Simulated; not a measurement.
Debugging a polarisability from point charges of CH₃AlFN, SMILES N=[CH][AlH][F] (the Python package of the program (0.2.0)).

`run_field.py`
```python
"""Response of CH3AlFN to a pair of distant point charges."""

import dft as az
import numpy as np

GEOMETRY = """
N    -0.83320    1.41540    0.33240
C     0.10630    0.69960    0.61740
Al    0.41020   -0.99260   -0.35460
F    -0.58530   -1.49840   -1.67220
H    -1.53950    1.20410   -0.44840
H     0.78640    1.00860    1.41300
H     1.71630   -1.90480    0.06660
"""


def main() -> None:
    system = az.Crystal.molecule()
    for line in GEOMETRY.strip().splitlines():
        symbol, *xyz = line.split()
        system = system.atom(symbol, [float(v) for v in xyz])

    setup = (
        system.calculation()
        .basis(gaussian="def2-SVP")
        .functional("CAM-B3LYP")
        .forces()  # minus the gradient of the free energy
    )
    # charges +q and -q at -R and +R make a nearly even field 2 k q / R^2 at the centre
    centre = np.mean([site.position_ang for site in system.cartesian_sites], axis=0)
    field = 2 * 14.399645 * 2.0 / 40.0 ** 2


    def dipole(axis, sign):
        arm = 40.0 * np.eye(3)[axis]
        pair = [{"charge": sign * 2.0, "position_ang": (centre - arm).tolist()}, {"charge": -sign * 2.0, "position_ang": (centre + arm).tolist()}]
        deck = setup.input().set(az.key.basis.gaussian.point_charges, pair)
        return np.array(az.Session.from_dict(deck).execute().report["charge_distribution"]["dipole_moment_e_ang"])


    print(f"field {field:.4f} V/A")
    alpha = np.array([(dipole(axis, 1) - dipole(axis, -1)) / (2 * field) * 14.399645 for axis in range(3)])
    print("polarisability tensor (A^3)")
    print(np.array2string(alpha, precision=3, suppress_small=True))
    print(f"mean {np.trace(alpha) / 3:.3f} A^3 = {np.trace(alpha) / 3 / 0.14818471:.2f} bohr^3")


if __name__ == "__main__":
    main()
```

```console
$ python run_field.py
field 0.0360 V/A
Traceback (most recent call last):
  File "run_field.py", line 49, in <module>
    main()
    ~~~~^^
  File "run_field.py", line 42, in main
    alpha = np.array([(dipole(axis, 1) - dipole(axis, -1)) / (2 * field) * 14.399645 for axis in range(3)])
                       ~~~~~~^^^^^^^^^
  File "run_field.py", line 38, in dipole
    return np.array(az.Session.from_dict(deck).execute().report["charge_distribution"]["dipole_moment_e_ang"])
                    ^^^^^^^^^^^^^^^^^^^^^^^^^^^^^^^^^^
AttributeError: 'dft.Session' object has no attribute 'execute'
$ echo $?
1
```

Find the fault and give the corrected script.

The fault: a session has to be planned before it's executed. The correction:

```diff
--- before
+++ after
@@ -37,3 +37,3 @@
         deck = setup.input().set(az.key.basis.gaussian.point_charges, pair)
-        return np.array(az.Session.from_dict(deck).execute().report["charge_distribution"]["dipole_moment_e_ang"])
+        return np.array(az.Session.from_dict(deck).plan().execute().report["charge_distribution"]["dipole_moment_e_ang"])
```

After the fix:

`python run_field.py` gives:
```text
field 0.0360 V/A
polarisability tensor (A^3)
[[ 5.922 -1.472  0.995]
 [-1.474  6.019  0.551]
 [ 0.995  0.552  4.769]]
mean 5.570 A^3 = 37.59 bohr^3
```

Reading the output:
- The geometry is a force-field or estimated start, not a minimum of this method, and the basis set is short of its limit. The field of two point charges is only nearly even.
- Without diffuse functions polarisabilities are unreliable, as a rule too low, and they change with the bond lengths of this unrelaxed start.
- The whole script took 12 s on 1 thread of Intel(R) Xeon(R) Platinum 8488C (Sapphire Rapids), on a shared host, peak memory 0.22 GiB.

(Lines on the test bed's own set-up are left out of the output.)
